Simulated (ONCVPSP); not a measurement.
# Pseudopotential generation for copper: ONCV, LDA (Perdew-Wang 92)

Do these settings give a usable potential? It is generated, then checked for transferability, scattering, ghosts and hardness.

Program: ONCVPSP 4.0.1.1 (patched build). Reference atom: LDA (Perdew-Wang 92), scalar-relativistic, spherical and spin-unpolarised. All values are calculated.

## Step 1: Starting point

Typed settings, in words:

```json
{"element": "copper (Cu, Z = 29)", "type": "optimised norm-conserving Vanderbilt (ONCV)", "frozen core": "[Ne]", "valence charge": "19", "reference configuration": "3s2 3p6 3d10 (charge +1)", "partial waves": "3s: rc 0.65 bohr, ncon 4, nbas 8, qcut 12.2 1/bohr, 1 projector; 3p: rc 0.75 bohr, ncon 4, nbas 7, qcut 11.2 1/bohr, 1 projector; 3d: rc 1.30 bohr, ncon 3, nbas 8, qcut 11.7 1/bohr, 1 projector; f scattering state at 0.43 Ha: rc 1.05 bohr, ncon 4, nbas 9, qcut 11.9 1/bohr, 1 projector", "local potential": "polynomial inside 0.45 bohr (lpopt 5, dvloc0 4 Ha)", "core correction": "not asked for"}
```

The outer shells as boxes (Hund's rule for the drawing; the calculation is spin-unpolarised):

```
[Ne] core
3s [↑↓]
3p [↑↓][↑↓][↑↓]
3d [↑↓][↑↓][↑↓][↑↓][↑↓]
```

## Step 2: Generating the potential

Contents of Cu.dat:

```
# ATOM AND REFERENCE CONFIGURATION
# atsym  z   nc   nv     iexc    psfile
  Cu 29.00    3    3  -001012      upf
#
#   n    l    f
    1    0    2.00
    2    0    2.00
    2    1    6.00
    3    0    2.00
    3    1    6.00
    3    2   10.00
#
# PSEUDOPOTENTIAL AND OPTIMIZATION
# lmax
    3
#
#   l,   rc,      ep,       ncon, nbas, qcut
    0    0.65    0.00    4    8   12.20
    1    0.75    0.00    4    7   11.20
    2    1.30    0.00    3    8   11.70
    3    1.05    0.43    4    9   11.90
#
# LOCAL POTENTIAL
# lloc, lpopt,  rc(5),   dvloc0
    4    5    0.45    4.00
#
# VANDERBILT-KLEINMAN-BYLANDER PROJECTORs
# l, nproj, debl
    0    1    2.90
    1    1    2.70
    2    1    3.30
    3    1    0.70
#
# MODEL CORE CHARGE
# icmod, fcfact, rcfact
    0    0.00    0.00
#
# LOG DERIVATIVE ANALYSIS
# epsh1, epsh2, depsh
   -6.00    5.00    0.04
#
# OUTPUT GRID
# rlmax, drl
    6.00    0.01
#
# TEST CONFIGURATIONS
# ncnf
    4
# nvcnf
#   n    l    f
    4
    3    0    2.00
    3    1    6.00
    3    2   10.00
    4    0    1.00
#
    3
    3    0    2.00
    3    1    6.00
    3    2    9.00
#
    3
    3    0    2.00
    3    1    6.00
    3    2    8.00
#
    4
    3    0    2.00
    3    1    6.00
    3    2    9.00
    4    0    2.00
#
```

Started as:

```sh
oncvpsp.x < Cu.dat > Cu.out
```

What the program wrote to Cu.out (without the consistency checks and plot data):

```text
ONCVPSP  (Optimized Norm-Conservinng Vanderbilt PSeudopotential)
scalar-relativistic version 4.0.1.1, modified

#   n    l    f        energy (Ha)
    1    0    2.00    -3.2493951E+02
    2    0    2.00    -3.9278510E+01
    2    1    6.00    -3.3988691E+01
    3    0    2.00    -4.5141519E+00
    3    1    6.00    -2.9674262E+00
    3    2   10.00    -5.1474213E-01

Reference configufation results
  iterations    31
  all-electron total energy (Ha)   -1.65195377D+03

Begin loop to  construct optimized pseudo wave functions
and semi-local pseudopoentials for all angular momenta

Calculating optimized projector #   1

 for l=   0

    Fraction of norm inside rc  0.443494
    Optimizing pswf for qcut=  12.21 a_B^-1,  ecut=  74.51 Ha
    Residual kinetic energy error=  1.46D-03 Ha

    Energy error per electron        Cutoff
         Ha          eV             Ha
         0.01000     0.27211       61.46
         0.00100     0.02721       78.27
         0.00010     0.00272      284.02
         0.00001     0.00027      391.10

Calculating optimized projector #   1

 for l=   1

    Fraction of norm inside rc  0.558962
    Optimizing pswf for qcut=  11.19 a_B^-1,  ecut=  62.58 Ha
    Residual kinetic energy error=  1.45D-03 Ha

    Energy error per electron        Cutoff
         Ha          eV             Ha
         0.01000     0.27211       33.66
         0.00100     0.02721       73.27
         0.00010     0.00272      237.20
         0.00001     0.00027      279.92

Calculating optimized projector #   1

 for l=   2

    Fraction of norm inside rc  0.760147
    Optimizing pswf for qcut=  11.68 a_B^-1,  ecut=  68.26 Ha
    Residual kinetic energy error=  5.10D-06 Ha

    Energy error per electron        Cutoff
         Ha          eV             Ha
         0.01000     0.27211       46.60
         0.00100     0.02721       54.63
         0.00010     0.00272       60.66
         0.00001     0.00027       65.99

   Wellstate for l =  3  n =  4
     eigenvalue =   0.4300
     asymptotic potential =   0.9300
     half-point radius =  5.5338

Calculating optimized projector #   1

 for l=   3

    Fraction of norm inside rc  0.000418
    Optimizing pswf for qcut=  11.90 a_B^-1,  ecut=  70.86 Ha
    Residual kinetic energy error=  3.70D-08 Ha

    Energy error per electron        Cutoff
         Ha          eV             Ha
         0.01000     0.27211        2.30
         0.00100     0.02721        6.19
         0.00010     0.00272       18.92
         0.00001     0.00027       37.43

Construct Vanderbilt / Kleinmman-Bylander projectors

Pseudoatom total energy -191.345755

Diagnostic tests using Vanderbilt-Kleinman-Bylander pseudopotentials
  1 or more projectors used as specified by nproj input data

   l    rcore       rmatch      e in        delta e   norm test  slope test

   0   0.6519496   0.6717442  -4.5141519  -0.0002027   0.9999943   1.0001636

   1   0.7526024   0.7754530  -2.9674262  -0.0001061   0.9999949   1.0000716

   2   1.3049077   1.3445275  -0.5147421  -0.0000462   0.9999883   0.9999340

   3   1.0520890   1.0840327   0.4300000   0.0001362   1.0000050   1.0000050

 Testing for bound ghosts
   n   l    E NL Schr. Eq   E Basis Diag.   E Cutoff

   1   0       -4.514355       -4.498938    439.79

   2   1       -2.967532       -2.958150    271.55

   3   2       -0.514788       -0.510311    151.63

   4   3       -0.031881        1.488305    346.89

 Testing for highly-localized positive-energy ghosts
       l    <radius>/rc     E Basis Diag.   E Cutoff

       0        0.399352       -0.426746    439.79  WARNING - GHOST(+)

Test configuration 0

   n   l     f        eae           eps        diff
   1   0  2.0000 -324.93950587
   2   0  2.0000  -39.27851046
   2   1  6.0000  -33.98869132
   3   0  2.0000   -4.51415194   -4.51435459   -2.03D-04
   3   1  6.0000   -2.96742625   -2.96753237   -1.06D-04
   3   2 10.0000   -0.51474213   -0.51478834   -4.62D-05

    Total energies and differences
      AE_ref= -1.65195377D+03  AE_tst= -1.65195377D+03  dif=  0.00D+00
      PS_ref= -1.91345755D+02  PS_tst= -1.91345755D+02  dif= -5.68D-14
      PSP excitation error=  5.68D-14

Test configuration 1

psatom: WARNING lschvkbb convergence error n,l,iter=   2   0   2
ea(ii),et,emin,emax -4.465621E-01 -4.912183E-01 -4.912183E-01 -4.912183E-01
run_config: WARNING for fully non-local PS atom, stg. 2
 WARNING no output for configuration 2

Test configuration 2

   n   l     f        eae           eps        diff
   1   0  2.0000 -325.56606652
   2   0  2.0000  -39.91728589
   2   1  6.0000  -34.62600406
   3   0  2.0000   -5.13741963   -5.14013184   -2.71D-03
   3   1  6.0000   -3.58579148   -3.58840006   -2.61D-03
   3   2  9.0000   -1.10195248   -1.10226795   -3.15D-04

    Total energies and differences
      AE_ref= -1.65195377D+03  AE_tst= -1.65115671D+03  dif=  7.97D-01
      PS_ref= -1.91345755D+02  PS_tst= -1.90548367D+02  dif=  7.97D-01
      PSP excitation error= -3.21D-04

Test configuration 3

   n   l     f        eae           eps        diff
   1   0  2.0000 -326.33765681
   2   0  2.0000  -40.70874886
   2   1  6.0000  -35.41544802
   3   0  2.0000   -5.88589633   -5.89117166   -5.28D-03
   3   1  6.0000   -4.32660177   -4.33188083   -5.28D-03
   3   2  8.0000   -1.80999410   -1.80742337    2.57D-03

    Total energies and differences
      AE_ref= -1.65195377D+03  AE_tst= -1.64970991D+03  dif=  2.24D+00
      PS_ref= -1.91345755D+02  PS_tst= -1.89102140D+02  dif=  2.24D+00
      PSP excitation error=  2.48D-04

Test configuration 4

psatom: WARNING lschvkbb convergence error n,l,iter=   2   0   2
ea(ii),et,emin,emax -8.284920E-01 -9.113412E-01 -9.113412E-01 -9.113412E-01
run_config: WARNING for fully non-local PS atom, stg. 2
 WARNING no output for configuration 5
```

Wall time 1.9 s (1 thread of Intel Xeon 6975P-C, shared host).

Partial waves on a coarse radial grid (AE all-electron, PS pseudo):

| r (bohr) | 3s AE | 3s PS |
| --- | --- | --- |
| 0.065 | 0.0369 | 0.0354 |
| 0.130 | -0.6279 | 0.1045 |
| 0.195 | -0.6329 | 0.2319 |
| 0.260 | -0.2240 | 0.4202 |
| 0.325 | 0.2879 | 0.6481 |
| 0.390 | 0.7326 | 0.8835 |
| 0.455 | 1.0492 | 1.0924 |
| 0.520 | 1.2355 | 1.2422 |
| 0.585 | 1.3128 | 1.3131 |
| 0.650 | 1.3105 | 1.3105 |
| 0.715 | 1.2549 | 1.2549 |
| 0.780 | 1.1668 | 1.1669 |
| 0.845 | 1.0621 | 1.0622 |
| 0.910 | 0.9514 | 0.9514 |
| 0.975 | 0.8418 | 0.8418 |
| 1.040 | 0.7377 | 0.7377 |
| 1.105 | 0.6414 | 0.6414 |
| 1.170 | 0.5543 | 0.5543 |
| 1.235 | 0.4765 | 0.4765 |
| 1.300 | 0.4080 | 0.4080 |
| 1.365 | 0.3480 | 0.3480 |
| 1.430 | 0.2960 | 0.2960 |
| 1.495 | 0.2511 | 0.2510 |
| 1.560 | 0.2125 | 0.2125 |
| 1.625 | 0.1795 | 0.1795 |
| 1.690 | 0.1513 | 0.1513 |

## Step 3: The configuration tests of the same run

2 tests gave no usable energy difference (3s2 3p6 3d10 4s1; 3s2 3p6 3d9 4s2).

Energies count from the reference configuration 3s2 3p6 3d10; the error is all-electron less pseudo.

```csv
valence configuration,charge,ΔE all-electron (eV),error AE − PS (meV)
3s2 3p6 3d9,+2,21.689,-8.7
3s2 3p6 3d8,+3,61.059,+6.7
```

## Step 4: Scattering by logarithmic derivatives

Taken from the files of the generation run. The phase is arctan(r·R′/R) of the radial function R, unwrapped, with energies in Ha. A pole is an energy at which the radial function vanishes at the test radius. The pseudo phase is shifted by a multiple of π to meet the all-electron one at the reference energy. Levels narrower than the energy grid can be missing from the poles. The last column is the largest difference on the grid between −0.5 and +0.5 Ha.

```tsv
channel	radius (bohr)	reference (Ha)	poles AE	poles PS	window around the reference with phases within 0.05 rad (Ha)	largest difference near zero (rad)
s	0.66	-4.51	none	-0.53	below -1.4	3.025
p	0.76	-2.97	4.86	4.31	the whole range	0.004
d	1.32	-0.51	0.29	0.32	below 1.5	0.012
f	1.06	0.43	none	none	the whole range	0.000
```

Phases (rad) along the scan:

| E (Ha) | s AE | s PS | d AE | d PS |
| --- | --- | --- | --- | --- |
| -5.96 | -0.698 | -0.703 | 1.285 | 1.286 |
| -5.40 | -0.793 | -0.795 | 1.265 | 1.266 |
| -4.84 | -0.877 | -0.878 | 1.240 | 1.241 |
| -4.28 | -0.951 | -0.951 | 1.208 | 1.210 |
| -3.72 | -1.015 | -1.016 | 1.166 | 1.169 |
| -3.16 | -1.071 | -1.076 | 1.106 | 1.110 |
| -2.60 | -1.121 | -1.131 | 1.011 | 1.017 |
| -2.04 | -1.164 | -1.184 | 0.835 | 0.845 |
| -1.48 | -1.203 | -1.243 | 0.415 | 0.432 |
| -0.92 | -1.237 | -1.337 | -0.553 | -0.547 |
| -0.36 | -1.268 | -2.281 | -1.255 | -1.254 |
| 0.20 | -1.296 | -4.270 | -1.540 | -1.532 |
| 0.76 | -1.321 | -4.370 | -1.704 | -1.685 |
| 1.32 | -1.344 | -4.417 | -1.841 | -1.802 |
| 1.88 | -1.365 | -4.449 | -1.996 | -1.918 |
| 2.44 | -1.385 | -4.476 | -2.224 | -2.062 |
| 3.00 | -1.403 | -4.498 | -2.624 | -2.271 |
| 3.56 | -1.419 | -4.518 | -3.261 | -2.611 |
| 4.12 | -1.435 | -4.536 | -3.829 | -3.125 |
| 4.68 | -1.449 | -4.553 | -4.146 | -3.650 |

## Step 5: Convergence and ghost test

From the same output: the cutoffs (Ha) at which the residual kinetic energy of the hardest occupied pseudo-wave falls to 1 and 0.1 mHa per electron are 78 Ha and 284 Ha.

The program's own ghost test: no bound ghost flagged; GHOST(+) flagged for s at -11.6 eV.

Cutoff (Ha) at which the first wave of each channel reaches a given error (Ha per electron):

| error | s | p | d | f |
| --- | --- | --- | --- | --- |
| 1.0e-02 | 61.5 | 33.7 | 46.6 | 2.3 |
| 3.2e-03 | 69.1 | 39.3 | 50.7 | 3.5 |
| 1.0e-03 | 78.3 | 73.3 | 54.6 | 6.2 |
| 3.2e-04 | 131.6 | 200.3 | 57.9 | 11.4 |
| 1.0e-04 | 284.0 | 237.2 | 60.7 | 18.9 |
| 3.2e-05 | 356.7 | 259.7 | 63.3 | 28.3 |
| 1.0e-05 | 391.1 | 279.9 | 66.0 | 37.4 |

## Step 6: What came out

| quantity | value |
| --- | --- |
| cutoffs for 1 and 0.1 mHa per electron, occupied waves | 78 Ha and 284 Ha |
| bound ghosts | none below the valence levels; a pole at negative energy in s is suspect |
| GHOST(+) flags | s at -12 eV |
| largest test error (AE − PS) | -8.7 meV, for 3s2 3p6 3d9 (2 tests unsolved) |
| largest phase difference near zero energy, channels read | 3.025 rad |

The worst unpolarised test, 3s2 3p6 3d9, is off by 8.7 meV on 21.7 eV; by total energies transferability rates as good where solved. Of the tests 2 gave no usable energy difference, which is a warning in itself. By its cutoff, 78 Ha for the looser tolerance, it is very hard. The tighter tolerance needs 284 Ha, and converged work needs a cutoff nearer that. The ghost test, which looks below the valence levels, finds nothing, but the pseudo curve has an extra pole at negative energy (s at -0.53 Ha): a spurious bound state among the atom's levels is likely, and the file can't be cleared. Near zero energy the largest phase difference among the channels read is 3.02 rad, in the s channel (at the energies tabulated). A step near π is an extra or missing state, not a misfit of shape. The pseudo curves have a pole with no partner nearby in the atom's: s at -0.53 Ha. The program also flags highly localised states, GHOST(+) (s). All of this concerns the isolated atom, not yet a solid.
